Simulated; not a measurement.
# MnCuCl2: what a guessed cell relaxes into

The task: take a trial cell of MnCuCl2 to zero force and stress.

Program: an electronic-structure code. Level of theory: DFT PBE, scalar-relativistic, plane waves, PAW. These are calculated values, not measurements.

## Step 1: The structure to begin with

It takes space group P6_3/mmc (No. 194, hexagonal). Conventional cell: a = 3.465 Å, b = 3.465 Å, c = 10.777 Å, α = 90.00°, β = 90.00°, γ = 120.00°. Mn (site symmetry -3m) has 6 Cl at 2.38 Å and 2 Cu at 2.69 Å in its first shell of neighbours. Around Cu (site symmetry -6m2) lie 6 Cl at 2.44 Å and 2 Mn at 2.69 Å. Cl (site symmetry 3m) is surrounded by 3 Mn at 2.38 Å and 3 Cu at 2.44 Å.

Structure file:

```
CELL_PARAMETERS angstrom
3.46524 0.00000 0.00000
-1.73262 3.00099 0.00000
0.00000 0.00000 10.77670
ATOMIC_POSITIONS crystal
Mn 0.00000 0.00000 0.00000
Mn 0.00000 0.00000 0.50000
Cu 0.00000 0.00000 0.25000
Cu 0.00000 0.00000 0.75000
Cl 0.66667 0.33333 0.87961
Cl 0.33333 0.66667 0.12039
Cl 0.33333 0.66667 0.37961
Cl 0.66667 0.33333 0.62039
```

A structure generator made this guess: Cu between sheets of the MgCl2 type, stage 1 (P6_3/mmc, No. 194). Its size is a rough estimate.

## Step 2: A first look at the guess

input.yaml reads:

```yaml
crystal:
  lattice:
    - [3.46524377, 0.0, 0.0]
    - [-1.73262189, 3.00098914, 0.0]
    - [0.0, 0.0, 10.77669686]
  atoms:
    - { symbol: Mn, position: [0.0, 0.0, 0.0], spin: 4.0 }
    - { symbol: Mn, position: [0.0, 0.0, 0.5], spin: 4.0 }
    - { symbol: Cu, position: [0.0, 0.0, 0.25], spin: 1.0 }
    - { symbol: Cu, position: [0.0, 0.0, 0.75], spin: 1.0 }
    - { symbol: Cl, position: [0.66666667, 0.33333333, 0.87961007] }
    - { symbol: Cl, position: [0.33333333, 0.66666667, 0.12038993] }
    - { symbol: Cl, position: [0.33333333, 0.66666667, 0.37961007] }
    - { symbol: Cl, position: [0.66666667, 0.33333333, 0.62038993] }
basis:
  ecutwfc: 420
kpoints:
  mp_grid: { grid: [6, 6, 2] }
hamiltonian:
  xc: pbe
scf:
  occupations: { method: gaussian, width: 0.1 }
  lower_state_search: "off"
output:
  forces: true
  stress: true
  eigenvalues: true
  populations: true
magnetization:
  spin_polarized: true
```

Started as:

```console
$ dft run input.yaml --threads 1 --pin off --max-ram 2560MiB --backend cpu --events-out ev --progress --plain --runs-dir out
```

Further runs follow: coarse relaxation; final relaxation.

Before running it: what results should come out? Wanted: conventional cell; volume; energy over the elements; gap on the mesh; total moment.

**Answer**, as computed:

```
                                                              quantity                                                                        value
                                symmetry at the end (tolerance 0.05 Å)                                               space group P6_3/mmc (No. 194)
                                                     conventional cell  a = 3.986 Å, b = 3.986 Å, c = 11.340 Å, α = 90.00°, β = 90.00°, γ = 120.00°
                                                                volume                                                                19.50 Å³/atom
energy over the elements (uncorrected; H, N, O, F and Cl as molecules)                                                                -0.14 eV/atom
                                                       gap on the mesh                                                                 none (metal)
                                                          total moment                                                                 8.26 μB/cell
```

In words: The space group P6_3/mmc (No. 194) is kept, and the volume per atom grows by 39.2 % from the first guess. It lies below the elements, which doesn't yet make it stable: competing phases were not computed in this session. No finished test with a distortion of lower symmetry is shown, so the end may be a saddle point. Other magnetic orders were not searched.

Wall times with 8 atoms in the input, where recorded: PBE single point, 41 s; PBE cell relaxation (2 runs), 5.4 to 14 min each. They ran on one thread of Intel Xeon at 2.5 GHz (Skylake/Cascade Lake). This isn't a like-for-like benchmark. The hosts were shared with other jobs. The program was a development build.
